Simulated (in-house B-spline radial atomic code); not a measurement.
# Rf¹²⁺: density, ELF and screening along the radius

Aim: the shell structure of Rf¹²⁺ in the radial density, the electron localisation function and the screened nuclear charge, under several settings.

Program: in-house B-spline radial atomic code version 1. Level of theory: several methods, spin-polarised, as named in each step; spherical all-electron atom at the radial basis limit. These are calculated values, not measurements, unless marked.

**1. Starting point**

| Quantity | Value |
| --- | --- |
| element | rutherfordium (Z = 104) |
| charge | +12 |
| electrons | 92 |
| configuration | [Rn] 5f6 |
| nucleus | point (non-relativistic runs) or finite (X2C runs) |

Outer shells as boxes (Hund's rule):

[Rn] 5f6
```
[Rn] core
5f [↑ ][↑ ][↑ ][↑ ][↑ ][↑ ][  ]
```

Where spins are not typed, each open shell is filled with up spins first.

**2. PBEsol, non-rel.**

Settings, as recorded:

```ini
Z = 104
electrons = 92.0
configuration = [Rn] 5f6
hamiltonian = nr
method = pbesol
spin_polarised = True
```

Launch:

```sh
$ python run_scf.py task.json out
```

task.json lists these runs, among others, and the program works through them in turn.

Results of the run (chosen fields of its result record, rounded):

```text
{
  "status": "converged",
  "scf [iteration, energy, orbital gradient]": [
    [1, -34210.8562026, 2.2],
    [2, -34260.0382697, 1.29],
    [3, -34285.9482806, 0.317],
    [4, -34287.3340124, 0.102],
    [5, -34287.400888, 0.0376],
    [6, -34287.4203726, 0.00933],
    [7, -34287.4209033, 0.000208],
    [8, -34287.4209036, 2.62e-05],
    [9, -34287.4209036, 7.44e-07]
  ],
  "energy [hartree]": {"total": -34287.4209036, "kinetic": 34281.3024524, "nuclear": -80547.8114728, "coulomb": 12495.5424066, "xc": -516.454289772},
  "orbitals [hartree, bohr; first row names the columns]": [
    ["name", "occ", "eps", "<r>", "<r^2>", "<1/r>", "r_max", "density_at_nucleus", "spin_orbit_zeta"],
    ["1s up", 1.0, -4770.1408, 0.01453, 0.00028195, 103.42, 0.0096523, 354130.0, "-"],
    ["1s down", 1.0, -4770.1409, 0.01453, 0.00028195, 103.42, 0.0096523, 354130.0, "-"],
    ["2s up", 1.0, -855.66849, 0.060536, 0.0042898, 24.652, 0.052049, 40195.0, "-"],
    ["2s down", 1.0, -855.66057, 0.060535, 0.0042897, 24.653, 0.052049, 40196.0, "-"],
    ["2p up", 3.0, -831.59005, 0.05097, 0.0031391, 24.707, 0.040215, "-", 111.83],
    ["2p down", 3.0, -831.58537, 0.05097, 0.003139, 24.708, 0.040215, "-", 111.84],
    ["3s up", 1.0, -231.23674, 0.14928, 0.025358, 9.8167, 0.1396, 9519.1, "-"],
    ["3s down", 1.0, -231.16488, 0.14927, 0.025357, 9.8173, 0.13959, 9520.5, "-"],
    ["3p up", 3.0, -219.13004, 0.14112, 0.02299, 9.79, 0.13045, "-", 25.933],
    ["3p down", 3.0, -219.0632, 0.14111, 0.022988, 9.7908, 0.13043, "-", 25.938],
    ["3d up", 5.0, -196.47975, 0.12167, 0.017192, 9.7557, 0.10113, "-", 4.4258],
    ["3d down", 5.0, -196.42879, 0.12165, 0.017189, 9.7568, 0.10111, "-", 4.4271],
    ["4s up", 1.0, -68.650456, 0.31155, 0.10903, 4.5604, 0.2995, 2694.1, "-"],
    ["4s down", 1.0, -68.617103, 0.31144, 0.10894, 4.5617, 0.29951, 2695.3, "-"],
    ["4p up", 3.0, -62.816241, 0.30902, 0.10801, 4.4928, 0.29515, "-", 7.1176],
    ["4p down", 3.0, -62.781524, 0.3089, 0.10792, 4.494, 0.29516, "-", 7.1205],
    ["4d up", 5.0, -51.871261, 0.30114, 0.10389, 4.3623, 0.28112, "-", 1.1286],
    ["4d down", 5.0, -51.83222, 0.30102, 0.10378, 4.3632, 0.28115, "-", 1.1288],
    ["5s up", 1.0, -22.045937, 0.61267, 0.41823, 2.2371, 0.5926, 779.93, "-"],
    ["5s down", 1.0, -21.84253, 0.61208, 0.41756, 2.2405, 0.59179, 782.85, "-"],
    ["5p up", 3.0, -19.562459, 0.62869, 0.44199, 2.1588, 0.60362, "-", 1.9704],
    ["5p down", 3.0, -19.357076, 0.6282, 0.44149, 2.1617, 0.60273, "-", 1.9772],
    ["4f up", 7.0, -36.540603, 0.28061, 0.090818, 4.1706, 0.23252, "-", 0.25771],
    ["4f down", 7.0, -36.483709, 0.28051, 0.090719, 4.171, 0.23264, "-", 0.25769],
    ["5d up", 5.0, -15.077413, 0.66657, 0.50089, 1.9928, 0.62759, "-", 0.27891],
    ["5d down", 5.0, -14.870387, 0.66659, 0.50128, 1.9941, 0.62657, "-", 0.27954],
    ["6s up", 1.0, -8.7425644, 1.1803, 1.5403, 1.1197, 1.1466, 218.44, "-"],
    ["6s down", 1.0, -8.6531687, 1.1893, 1.5627, 1.1078, 1.1534, 212.5, "-"],
    ["6p up", 3.0, -7.8024433, 1.2425, 1.7096, 1.0585, 1.2016, "-", 0.52847],
    ["6p down", 3.0, -7.7264679, 1.2524, 1.7358, 1.0468, 1.2094, "-", 0.51337],
    ["5f up", 6.0, -9.4162574, 0.75792, 0.65794, 1.6923, 0.67845, "-", 0.048091]
  ],
  "sum_r [bohr^k]": {"-1": 774.4982, "1": 38.29624, "2": 29.44731},
  "density_at_nucleus [bohr^-3]": 815077.6,
  "spin_density_at_nucleus [bohr^-3]": -0.62289,
  "mass_velocity [hartree]": -10167.51,
  "darwin [hartree]": 7090.597,
  "radius_at_0.001 [bohr]": 2.53,
  "radius_enclosing_fraction [bohr]": {"0.5": 0.2869, "0.9": 0.9602, "0.99": 1.684},
  "slater [hartree]": {
    "F0(6p up,6p up)": 0.72167,
    "F2(6p up,6p up)": 0.39934,
    "F0(6p up,6p down)": 0.71885,
    "F2(6p up,6p down)": 0.39831,
    "F0(6p up,5f up)": 0.84485,
    "F2(6p up,5f up)": 0.33683,
    "G2(6p up,5f up)": 0.12812,
    "G4(6p up,5f up)": 0.11108,
    "F0(6p down,6p down)": 0.71608,
    "F2(6p down,6p down)": 0.39736,
    "F0(6p down,5f up)": 0.83922,
    "F2(6p down,5f up)": 0.33255,
    "F0(5f up,5f up)": 1.186,
    "F2(5f up,5f up)": 0.61498,
    "F4(5f up,5f up)": 0.41437,
    "F6(5f up,5f up)": 0.30975
  }
}
```

Wall time 0.32 s (1 thread, shared host).

radius_at_0.001 is where the density falls to 0.001 electrons per bohr³.

The record's radial tables, every 2nd point:

```csv
r (bohr),4πr²n (1/bohr),ELF,screened charge r·V (e),reduced gradient s,4πr²(n↑−n↓)
0.00249,37.85,0.9983,102.1,0.4263,-0.00003
0.00382,67.66,0.9963,101.1,0.4648,-0.00005
0.00585,104.7,0.9887,99.66,0.5260,-0.00009
0.00897,132.3,0.9419,97.58,0.6153,-0.0001369
0.0138,132.4,0.6489,94.63,0.6740,-0.0002797
0.0211,129.8,0.3371,90.59,0.4524,-0.0007570
0.0323,172.8,0.5962,85.03,0.2649,-0.0007525
0.0495,195.8,0.6495,77.75,0.3961,0.02192
0.0759,173.8,0.3949,68.72,0.2924,0.2703
0.116,197.1,0.6611,58.10,0.2940,1.488
0.178,140.2,0.3498,46.58,0.3062,3.300
0.273,150.3,0.7134,35.03,0.2921,1.089
0.419,61.74,0.2604,25.71,0.4721,1.979
0.642,53.51,0.7018,18.29,0.3649,10.04
0.984,20.48,0.3500,13.95,0.5604,5.256
1.51,6.808,0.7419,12.23,1.124,0.3542
2.31,0.2476,0.1241,12.00,6.088,-0.006036
3.54,0.0002453,0.00003,12.00,91.94,-0.00002
```

**3. LDA (VWN5), X2C**

Settings, as recorded:

```ini
Z = 104
electrons = 92.0
configuration = [Rn] 5f6
hamiltonian = x2c
method = lda,vwn
spin_polarised = True
nucleus = fermi
rms_radius = 5.953235317554127
mass_number = 267
atomic_mass = 267.121787
speed_of_light = 137.035999084
```

Main fields:

```text
{
  "status": "converged",
  "scf [iteration, energy, orbital gradient]": [
    [1, -38413.774547, 2.43],
    [2, -38449.8242641, 1.0],
    [3, -38462.5001686, 0.265],
    [4, -38463.2668501, 0.0784],
    [5, -38463.326861, 0.0291],
    [6, -38463.3367001, 0.00707],
    [7, -38463.3376647, 0.000559],
    [8, -38463.337666, 1.36e-05],
    [9, -38463.337666, 8.22e-07]
  ],
  "energy [hartree]": {"total": -38463.337666, "kinetic": 51088.9127149, "nuclear": -102281.993197, "coulomb": 13315.2760225, "xc": -585.533206372},
  "orbitals [hartree, bohr; first row names the columns]": [
    ["name", "occ", "eps", "<r>"],
    ["1s up", 1.0, -5765.1286, 0.010231],
    ["1s down", 1.0, -5765.1288, 0.010231],
    ["2s up", 1.0, -1139.2547, 0.045983],
    ["2s down", 1.0, -1139.2511, 0.045982],
    ["2p up", 3.0, -911.87779, 0.044701],
    ["2p down", 3.0, -911.87417, 0.0447],
    ["3s up", 1.0, -305.32381, 0.12143],
    ["3s down", 1.0, -305.27087, 0.12142],
    ["3p up", 3.0, -243.64541, 0.12791],
    ["3p down", 3.0, -243.58964, 0.1279],
    ["3d up", 5.0, -195.21578, 0.1186],
    ["3d down", 5.0, -195.16919, 0.11859],
    ["4s up", 1.0, -89.662512, 0.26132],
    ["4s down", 1.0, -89.624407, 0.26133],
    ["4p up", 3.0, -69.469823, 0.28547],
    ["4p down", 3.0, -69.433946, 0.28543],
    ["4d up", 5.0, -51.280546, 0.29679],
    ["4d down", 5.0, -51.240738, 0.29669],
    ["5s up", 1.0, -27.905356, 0.52255],
    ["5s down", 1.0, -27.753437, 0.52164],
    ["5p up", 3.0, -21.184251, 0.58831],
    ["5p down", 3.0, -21.00606, 0.58744],
    ["4f up", 7.0, -34.125941, 0.28479],
    ["4f down", 7.0, -34.071251, 0.28467],
    ["5d up", 5.0, -14.71422, 0.66593],
    ["5d down", 5.0, -14.523705, 0.66572],
    ["6s up", 1.0, -10.313427, 1.0251],
    ["6s down", 1.0, -10.179825, 1.0313],
    ["6p up", 3.0, -8.1966694, 1.1815],
    ["6p down", 3.0, -8.099672, 1.1905],
    ["5f up", 6.0, -8.7579326, 0.78854]
  ],
  "sum_r [bohr^k]": {"-1": 1054.307, "1": 36.89912, "2": 27.30339}
}
```

It took 0.36 s on 1 thread, shared host.

The record's radial tables, every 4th point:

```csv
r (bohr),4πr²n (1/bohr),ELF,screened charge r·V (e),reduced gradient s,4πr²(n↑−n↓)
0.00246,141.6,0.9981,101.6,0.7850,-0.0003158
0.00575,174.8,0.9598,98.96,0.7861,-0.0003610
0.0135,135.1,0.3302,93.80,0.6310,-0.0008814
0.0315,211.3,0.7462,84.09,0.3526,-0.002210
0.0736,178.0,0.4267,68.23,0.2106,0.2240
0.172,135.3,0.3229,46.63,0.2662,3.023
0.403,67.44,0.3102,25.88,0.4517,0.9829
0.942,24.17,0.4583,13.95,0.5258,6.478
2.20,0.2555,0.07453,12.00,6.053,0.002321
```

**4. PBE, X2C**

Settings: those of step 3 with these lines changed.

```diff
@@ -4,3 +4,3 @@
 hamiltonian = x2c
-method = lda,vwn
+method = pbe,pbe
 spin_polarised = True
```

Main fields:

```text
{
  "status": "converged",
  "scf [iteration, energy, orbital gradient]": [
    [1, -38436.1494483, 2.37],
    [2, -38472.3034787, 1.01],
    [3, -38484.7927237, 0.267],
    [4, -38485.5527907, 0.0818],
    [5, -38485.6117952, 0.03],
    [6, -38485.6215448, 0.00704],
    [7, -38485.6225067, 0.000491],
    [8, -38485.6225077, 2.27e-05],
    [9, -38485.6225077, 1.21e-06],
    [10, -38485.6225077, 3.32e-08]
  ],
  "energy [hartree]": {"total": -38485.6225077, "kinetic": 51156.3363362, "nuclear": -102351.057344, "coulomb": 13317.1549226, "xc": -608.056422033},
  "orbitals [hartree, bohr; first row names the columns]": [
    ["name", "occ", "eps", "<r>"],
    ["1s up", 1.0, -5770.4539, 0.01022],
    ["1s down", 1.0, -5770.4541, 0.01022],
    ["2s up", 1.0, -1140.2572, 0.045945],
    ["2s down", 1.0, -1140.2552, 0.045945],
    ["2p up", 3.0, -912.04132, 0.044691],
    ["2p down", 3.0, -912.03915, 0.04469],
    ["3s up", 1.0, -305.59356, 0.12134],
    ["3s down", 1.0, -305.5394, 0.12133],
    ["3p up", 3.0, -243.68642, 0.12787],
    ["3p down", 3.0, -243.62834, 0.12786],
    ["3d up", 5.0, -195.201, 0.11859],
    ["3d down", 5.0, -195.15403, 0.11857],
    ["4s up", 1.0, -89.765379, 0.26111],
    ["4s down", 1.0, -89.7324, 0.26114],
    ["4p up", 3.0, -69.501586, 0.28526],
    ["4p down", 3.0, -69.474175, 0.28525],
    ["4d up", 5.0, -51.276601, 0.29663],
    ["4d down", 5.0, -51.245381, 0.29655],
    ["5s up", 1.0, -27.904605, 0.52289],
    ["5s down", 1.0, -27.749977, 0.52175],
    ["5p up", 3.0, -21.190006, 0.58857],
    ["5p down", 3.0, -21.001693, 0.58743],
    ["4f up", 7.0, -34.103869, 0.28473],
    ["4f down", 7.0, -34.052999, 0.28464],
    ["5d up", 5.0, -14.718493, 0.66599],
    ["5d down", 5.0, -14.512951, 0.66559],
    ["6s up", 1.0, -10.30064, 1.0248],
    ["6s down", 1.0, -10.159654, 1.0318],
    ["6p up", 3.0, -8.1816367, 1.1813],
    ["6p down", 3.0, -8.0826191, 1.1908],
    ["5f up", 6.0, -8.7546505, 0.78827]
  ],
  "sum_r [bohr^k]": {"-1": 1055.176, "1": 36.89446, "2": 27.29629}
}
```

Wall time 0.41 s (1 thread, shared host).

Fields along the radius, from the same record (one point in 4):

```csv
r (bohr),4πr²n (1/bohr),ELF,screened charge r·V (e),reduced gradient s,4πr²(n↑−n↓)
0.00246,141.9,0.9981,101.6,0.7853,-0.0002828
0.00576,174.9,0.9594,98.95,0.7868,-0.0003584
0.0135,135.0,0.3296,93.79,0.6308,-0.001043
0.0315,211.4,0.7466,84.09,0.3527,-0.002612
0.0736,178.0,0.4267,68.22,0.2101,0.2217
0.172,135.1,0.3224,46.63,0.2659,3.023
0.403,67.29,0.3090,25.88,0.4525,0.9568
0.942,24.15,0.4577,13.95,0.5253,6.494
2.20,0.2584,0.07579,12.00,5.984,0.002071
```

**5. Hartree-Fock, X2C**

Settings: those of step 4 with these lines changed.

```diff
@@ -4,3 +4,3 @@
 hamiltonian = x2c
-method = pbe,pbe
+method = hf
 spin_polarised = True
```

Main fields:

```text
{
  "status": "converged",
  "scf [iteration, energy, orbital gradient]": [
    [1, -38424.4106428, 2.35],
    [2, -38466.1155034, 0.802],
    [3, -38473.1135622, 0.264],
    [4, -38473.7263055, 0.1],
    [5, -38473.797498, 0.027],
    [6, -38473.8048309, 0.00772],
    [7, -38473.8054039, 0.000802],
    [8, -38473.8054074, 7.34e-05],
    [9, -38473.8054074, 4.97e-06],
    [10, -38473.8054074, 4.92e-07]
  ],
  "energy [hartree]": {"total": -38473.8054074, "kinetic": 51111.6225858, "nuclear": -102305.527877, "coulomb": 13315.7816022, "exact_exchange": -595.681718154},
  "orbitals [hartree, bohr; first row names the columns]": [
    ["name", "occ", "eps", "<r>"],
    ["1s up", 1.0, -5810.8338, 0.010215],
    ["1s down", 1.0, -5810.8341, 0.010215],
    ["2s up", 1.0, -1155.7643, 0.045918],
    ["2s down", 1.0, -1155.7602, 0.045917],
    ["2p up", 3.0, -924.59882, 0.044694],
    ["2p down", 3.0, -924.59403, 0.044693],
    ["3s up", 1.0, -313.36578, 0.12122],
    ["3s down", 1.0, -313.26398, 0.1212],
    ["3p up", 3.0, -250.11851, 0.12778],
    ["3p down", 3.0, -249.99694, 0.12776],
    ["3d up", 5.0, -200.35883, 0.11868],
    ["3d down", 5.0, -200.22281, 0.11864],
    ["4s up", 1.0, -93.88114, 0.26093],
    ["4s down", 1.0, -93.822473, 0.26097],
    ["4p up", 3.0, -72.964433, 0.28443],
    ["4p down", 3.0, -72.912794, 0.28437],
    ["4d up", 5.0, -53.918324, 0.29574],
    ["4d down", 5.0, -53.854675, 0.2955],
    ["5s up", 1.0, -29.720872, 0.52602],
    ["5s down", 1.0, -29.38517, 0.52364],
    ["5p up", 3.0, -22.748938, 0.59004],
    ["5p down", 3.0, -22.307429, 0.58748],
    ["4f up", 7.0, -35.909837, 0.28422],
    ["4f down", 7.0, -35.75555, 0.28436],
    ["5d up", 5.0, -15.791259, 0.66787],
    ["5d down", 5.0, -15.179254, 0.66649],
    ["6s up", 1.0, -10.921902, 1.0319],
    ["6s down", 1.0, -10.701528, 1.0428],
    ["6p up", 3.0, -8.5374228, 1.1811],
    ["6p down", 3.0, -8.3893597, 1.1957],
    ["5f up", 6.0, -9.2767832, 0.78567]
  ],
  "sum_r [bohr^k]": {"-1": 1054.568, "1": 36.91356, "2": 27.3467}
}
```

Wall time 0.67 s (1 thread, shared host).

The record's radial tables, every 4th point:

```csv
r (bohr),4πr²n (1/bohr),ELF,screened charge r·V (e),reduced gradient s,4πr²(n↑−n↓)
0.00246,141.7,0.9981,101.6,0.7842,-0.0002971
0.00576,175.0,0.9598,98.95,0.7864,-0.0003876
0.0135,135.0,0.3289,93.79,0.6315,-0.001242
0.0315,211.5,0.7472,84.09,0.3525,-0.005414
0.0738,178.2,0.4288,68.16,0.2083,0.2119
0.173,134.9,0.3223,46.47,0.2586,3.067
0.404,66.67,0.3034,25.84,0.4526,0.9166
0.945,23.94,0.4556,13.93,0.5284,6.497
2.21,0.2491,0.07654,12.00,6.105,-0.003836
```

**6. revTPSS, X2C**

Settings: those of step 5 with these lines changed.

```diff
@@ -4,3 +4,3 @@
 hamiltonian = x2c
-method = hf
+method = revtpss,revtpss
 spin_polarised = True
```

Main fields:

```text
{
  "status": "converged",
  "scf [iteration, energy, orbital gradient]": [
    [1, -38480.2921736, 0.164],
    [2, -38480.2977905, 0.00243],
    [3, -38480.2978421, 0.000784],
    [4, -38480.2978433, 0.000321],
    [5, -38480.2978434, 4.72e-05],
    [6, -38480.2978434, 1.58e-05],
    [7, -38480.2978434, 9.24e-06],
    [8, -38480.2978434, 4.31e-06],
    [9, -38480.2978434, 8.54e-07]
  ],
  "energy [hartree]": {"total": -38480.2978434, "kinetic": 51138.9087643, "nuclear": -102332.32756, "coulomb": 13315.7863578, "xc": -602.665406047},
  "orbitals [hartree, bohr; first row names the columns]": [
    ["name", "occ", "eps", "<r>"],
    ["1s up", 1.0, -5772.9252, 0.010218],
    ["1s down", 1.0, -5772.9252, 0.010218],
    ["2s up", 1.0, -1140.5789, 0.04594],
    ["2s down", 1.0, -1140.5774, 0.04594],
    ["2p up", 3.0, -912.10482, 0.044692],
    ["2p down", 3.0, -912.1029, 0.044692],
    ["3s up", 1.0, -305.71019, 0.12132],
    ["3s down", 1.0, -305.66165, 0.12131],
    ["3p up", 3.0, -243.72924, 0.12787],
    ["3p down", 3.0, -243.67447, 0.12786],
    ["3d up", 5.0, -195.20603, 0.11861],
    ["3d down", 5.0, -195.16025, 0.11859],
    ["4s up", 1.0, -89.838074, 0.26111],
    ["4s down", 1.0, -89.806691, 0.26115],
    ["4p up", 3.0, -69.549259, 0.28524],
    ["4p down", 3.0, -69.523835, 0.28524],
    ["4d up", 5.0, -51.296386, 0.29663],
    ["4d down", 5.0, -51.265118, 0.29657],
    ["5s up", 1.0, -27.91857, 0.52325],
    ["5s down", 1.0, -27.774802, 0.52213],
    ["5p up", 3.0, -21.208859, 0.5889],
    ["5p down", 3.0, -21.027632, 0.5876],
    ["4f up", 7.0, -34.108853, 0.28476],
    ["4f down", 7.0, -34.055354, 0.28467],
    ["5d up", 5.0, -14.731238, 0.66634],
    ["5d down", 5.0, -14.523114, 0.66565],
    ["6s up", 1.0, -10.319799, 1.0254],
    ["6s down", 1.0, -10.169185, 1.0338],
    ["6p up", 3.0, -8.193276, 1.1798],
    ["6p down", 3.0, -8.0909878, 1.1903],
    ["5f up", 6.0, -8.7563798, 0.78839]
  ],
  "sum_r [bohr^k]": {"-1": 1054.944, "1": 36.89645, "2": 27.2929}
}
```

Run time: 0.66 s. Hardware: 1 thread, shared host.

Meta-GGA runs start from a PBE run whose iterations are not counted.

Fields along the radius, from the same record (one point in 4):

```csv
r (bohr),4πr²n (1/bohr),ELF,screened charge r·V (e),reduced gradient s,4πr²(n↑−n↓)
0.00246,141.9,0.9981,101.6,0.7849,0.00005
0.00575,175.0,0.9598,98.96,0.7865,-0.00006
0.0135,135.0,0.3293,93.79,0.6311,-0.0007486
0.0315,211.4,0.7467,84.09,0.3528,-0.002419
0.0736,177.9,0.4266,68.23,0.2100,0.2197
0.172,135.1,0.3222,46.63,0.2659,3.023
0.403,67.26,0.3084,25.88,0.4523,0.9688
0.942,24.15,0.4571,13.95,0.5240,6.506
2.20,0.2530,0.07380,12.00,6.038,0.001427
```

**7. Results**

| run | total energy (hartree) | highest level (eV) | radius holding 50 / 90 / 99 % (bohr) | radius at n = 0.001 (bohr) | ELF minima on the full grid (bohr) |
| --- | --- | --- | --- | --- | --- |
| PBEsol, non-rel. | -34287.4209 | -210.25 | 0.287 / 0.960 / 1.68 | 2.53 | 0.021, 0.076, 0.18, 0.42, 0.98 |
| LDA (VWN5), X2C | -38463.3377 | -220.40 | 0.278 / 0.936 / 1.60 | 2.43 | 0.017, 0.059, 0.17, 0.40, 0.94 |
| PBE, X2C | -38485.6225 | -219.94 | 0.278 / 0.936 / 1.60 | 2.44 | 0.017, 0.059, 0.17, 0.40, 0.94 |
| Hartree-Fock, X2C | -38473.8054 | -228.29 | 0.278 / 0.936 / 1.60 | 2.44 | 0.017, 0.060, 0.17, 0.40, 0.94 |
| revTPSS, X2C | -38480.2978 | -220.17 | 0.278 / 0.936 / 1.59 | 2.43 | 0.017, 0.059, 0.17, 0.40, 0.94 |

**Reading.** In the first run ELF has 5 minima on the grid, which mark the borders between shells. On the record's full grid the screened charge (r times the electrostatic potential) falls from 103.8 near the nucleus to 12.00 at 4.4 bohr; far out it tends to the net charge, 12. The radius that holds 99 % of the electrons runs from 1.59 bohr (revTPSS, X2C) to 1.68 bohr (PBEsol, non-rel.). The grid is coarse (about 24 % a step), so the places of minima are rough. For X2C runs ELF uses the non-relativistic kinetic energy density, and the fields carry no picture-change correction.
